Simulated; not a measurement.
# Si46AsC48: the cost of one run

Program: an electronic-structure code, PAW, plane waves. These are calculated values, not measurements.

## (1) The system as built

95 atoms (46 Si, 1 As, 48 C); a = 9.234 Å, b = 10.663 Å, c = 10.076 Å, α = 90.00°, β = 90.00°, γ = 90.00°. All atoms were shaken off their sites by about 0.02 Å along each axis. Defect site 1: (0.333, 0.500, 0.500). Defect site 2: (0.167, 0.250, 0.500). Starting moments add up to 1 μB.

Steps to follow: (2) PBEsol relaxation at the single k point (¼, ¼, ¼), on 1 × NVIDIA H100 80GB HBM3 with 4 threads of AMD EPYC 7R13; (3) HSE06 single point at the single k point (¼, ¼, ¼), on 1 × NVIDIA H100 80GB HBM3 with 4 threads of AMD EPYC 7R13; (4) PBEsol band at the single k point (¼, ¼, ¼), on 1 × NVIDIA H100 80GB HBM3 with 4 threads of AMD EPYC 7R13; (5) HSE06 single point at the single k point (¼, ¼, ¼), on 1 × NVIDIA H100 80GB HBM3 with 4 threads of AMD EPYC 7R13.

## (2) Relaxing the atoms with PBEsol

Contents of in.yaml:

```yaml
crystal:
  lattice:
    - [9.234204, 0.000000, 0.000000]
    - [0.000000, 10.662740, 0.000000]
    - [0.000000, 0.000000, 10.075947]
  atoms:
    - { symbol: Si, position: [0.000569, 0.996839, 0.500908] }
    - { symbol: Si, position: [0.332665, 0.997502, 0.500375] }
    - { symbol: Si, position: [0.001182, 0.499803, 0.498640] }
    - { symbol: Si, position: [0.666497, 0.999476, 0.499673] }
    - { symbol: Si, position: [0.499135, 0.254618, 0.499494] }
    - { symbol: Si, position: [0.162419, 0.752059, 0.505497] }
    - { symbol: Si, position: [0.834490, 0.249981, 0.500640] }
    - { symbol: Si, position: [0.667230, 0.499811, 0.498011] }
    - { symbol: Si, position: [0.497985, 0.751962, 0.499075] }
    - { symbol: Si, position: [0.834579, 0.749622, 0.500156] }
    - { symbol: Si, position: [0.998697, 0.170473, 0.251761] }
    - { symbol: Si, position: [0.330741, 0.167139, 0.248531] }
    - { symbol: Si, position: [0.166275, 0.414875, 0.251276] }
    - { symbol: Si, position: [0.000350, 0.666457, 0.246161] }
    - { symbol: Si, position: [0.667481, 0.168318, 0.251107] }
    - { symbol: Si, position: [0.498991, 0.418296, 0.249664] }
    - { symbol: Si, position: [0.335976, 0.664695, 0.251673] }
    - { symbol: Si, position: [0.169248, 0.919400, 0.249671] }
    - { symbol: Si, position: [0.831705, 0.417962, 0.249694] }
    - { symbol: Si, position: [0.666379, 0.664833, 0.251261] }
    - { symbol: Si, position: [0.500526, 0.915556, 0.247830] }
    - { symbol: Si, position: [0.832843, 0.917704, 0.246132] }
    - { symbol: Si, position: [0.166834, 0.084179, 0.752919] }
    - { symbol: Si, position: [0.001825, 0.336049, 0.746904] }
    - { symbol: Si, position: [0.497474, 0.084118, 0.752989] }
    - { symbol: Si, position: [0.338842, 0.334059, 0.749047] }
    - { symbol: Si, position: [0.164366, 0.582550, 0.748447] }
    - { symbol: Si, position: [0.002758, 0.833460, 0.752155] }
    - { symbol: Si, position: [0.831674, 0.085948, 0.747391] }
    - { symbol: Si, position: [0.671743, 0.332500, 0.752534] }
    - { symbol: Si, position: [0.501249, 0.583663, 0.750961] }
    - { symbol: Si, position: [0.333542, 0.834685, 0.750630] }
    - { symbol: Si, position: [0.833381, 0.583280, 0.750041] }
    - { symbol: Si, position: [0.666366, 0.832821, 0.752790] }
    - { symbol: Si, position: [0.000760, 0.005250, 0.997376] }
    - { symbol: Si, position: [0.333330, 0.998738, 0.000107] }
    - { symbol: Si, position: [0.167224, 0.248270, 0.999021] }
    - { symbol: Si, position: [0.996644, 0.501467, 0.998621] }
    - { symbol: Si, position: [0.666971, 0.003120, 0.001522] }
    - { symbol: Si, position: [0.499788, 0.250251, 0.999830] }
    - { symbol: Si, position: [0.334603, 0.500291, 0.999403] }
    - { symbol: Si, position: [0.163671, 0.749292, 0.997284] }
    - { symbol: Si, position: [0.836135, 0.248645, 0.000235] }
    - { symbol: Si, position: [0.665795, 0.495804, 0.998951] }
    - { symbol: Si, position: [0.498326, 0.752306, 0.003166] }
    - { symbol: Si, position: [0.836357, 0.752128, 0.000494] }
    - { symbol: As, position: [0.164161, 0.250270, 0.500090], spin: 0.125 }
    - { symbol: C, position: [0.997673, 0.001249, 0.185677] }
    - { symbol: C, position: [0.336429, 0.002453, 0.186921] }
    - { symbol: C, position: [0.167351, 0.250514, 0.189159] }
    - { symbol: C, position: [0.000475, 0.497500, 0.189343] }
    - { symbol: C, position: [0.667121, 0.001088, 0.189325] }
    - { symbol: C, position: [0.498001, 0.251258, 0.190984] }
    - { symbol: C, position: [0.336527, 0.499876, 0.187318] }
    - { symbol: C, position: [0.167872, 0.749434, 0.183048] }
    - { symbol: C, position: [0.834306, 0.249882, 0.187062] }
    - { symbol: C, position: [0.665810, 0.501563, 0.187530] }
    - { symbol: C, position: [0.499013, 0.750111, 0.185840] }
    - { symbol: C, position: [0.839934, 0.751459, 0.188147] }
    - { symbol: C, position: [0.000781, 0.999351, 0.688274] }
    - { symbol: C, position: [0.332251, 0.997830, 0.686481] }
    - { symbol: C, position: [0.166754, 0.249090, 0.687997], spin: 0.125 }
    - { symbol: C, position: [0.001550, 0.497370, 0.686459] }
    - { symbol: C, position: [0.665331, 0.999909, 0.683690] }
    - { symbol: C, position: [0.503968, 0.250369, 0.686194] }
    - { symbol: C, position: [0.333165, 0.498653, 0.692364], spin: 0.125 }
    - { symbol: C, position: [0.170818, 0.749713, 0.689013] }
    - { symbol: C, position: [0.832887, 0.249234, 0.684102] }
    - { symbol: C, position: [0.664026, 0.498877, 0.685150] }
    - { symbol: C, position: [0.498058, 0.746889, 0.688850] }
    - { symbol: C, position: [0.833904, 0.744993, 0.687662] }
    - { symbol: C, position: [0.001287, 0.167063, 0.442379], spin: 0.125 }
    - { symbol: C, position: [0.332943, 0.167379, 0.438903], spin: 0.125 }
    - { symbol: C, position: [0.166478, 0.415954, 0.437629], spin: 0.125 }
    - { symbol: C, position: [0.000110, 0.665825, 0.436356] }
    - { symbol: C, position: [0.666051, 0.164559, 0.438572] }
    - { symbol: C, position: [0.499451, 0.420365, 0.438393], spin: 0.125 }
    - { symbol: C, position: [0.335401, 0.670055, 0.437192], spin: 0.125 }
    - { symbol: C, position: [0.169647, 0.914716, 0.438573] }
    - { symbol: C, position: [0.833706, 0.418428, 0.437711] }
    - { symbol: C, position: [0.667380, 0.665886, 0.435517] }
    - { symbol: C, position: [0.497945, 0.915630, 0.437103] }
    - { symbol: C, position: [0.835859, 0.914363, 0.437222] }
    - { symbol: C, position: [0.164114, 0.085439, 0.938600] }
    - { symbol: C, position: [0.998872, 0.333864, 0.937900] }
    - { symbol: C, position: [0.502285, 0.085110, 0.941067] }
    - { symbol: C, position: [0.332108, 0.333709, 0.940663] }
    - { symbol: C, position: [0.164310, 0.588597, 0.933039] }
    - { symbol: C, position: [0.000274, 0.831948, 0.938085] }
    - { symbol: C, position: [0.831858, 0.085233, 0.936974] }
    - { symbol: C, position: [0.662922, 0.335020, 0.939825] }
    - { symbol: C, position: [0.501753, 0.585687, 0.937007] }
    - { symbol: C, position: [0.334402, 0.830892, 0.934862] }
    - { symbol: C, position: [0.831937, 0.581544, 0.935835] }
    - { symbol: C, position: [0.666622, 0.835735, 0.936350] }
  symmetry: { detect: false }
kpoints:
  mp_grid: { grid: [1, 1, 1], shift: [0.25, 0.25, 0.25] }
hamiltonian:
  xc: pbesol
magnetization:
  spin_polarized: true
scf:
  occupations: { method: fermi_dirac, width: 0.01 }
relax:
  f_tol: 0.03
  max_steps: 80
  escape_saddle: false
  adjacent_minimum: "off"
output:
  forces: true
  eigenvalues: true
  populations: true
  write_density: true
  write_potential: true
  elf: true
  volumetric_format: npy
```

The run is started by

```console
> dft run in.yaml --threads 4 --pin off --max-ram 42750MiB --runs-dir r --events-out ev --progress --plain --backend cuda --devices 0, --max-vram 37GiB
```

What time and memory should one allow on 1 × NVIDIA H100 80GB HBM3 with 4 threads of AMD EPYC 7R13, shared host?

About 26 s, with a peak of 1.6 GiB on the host.
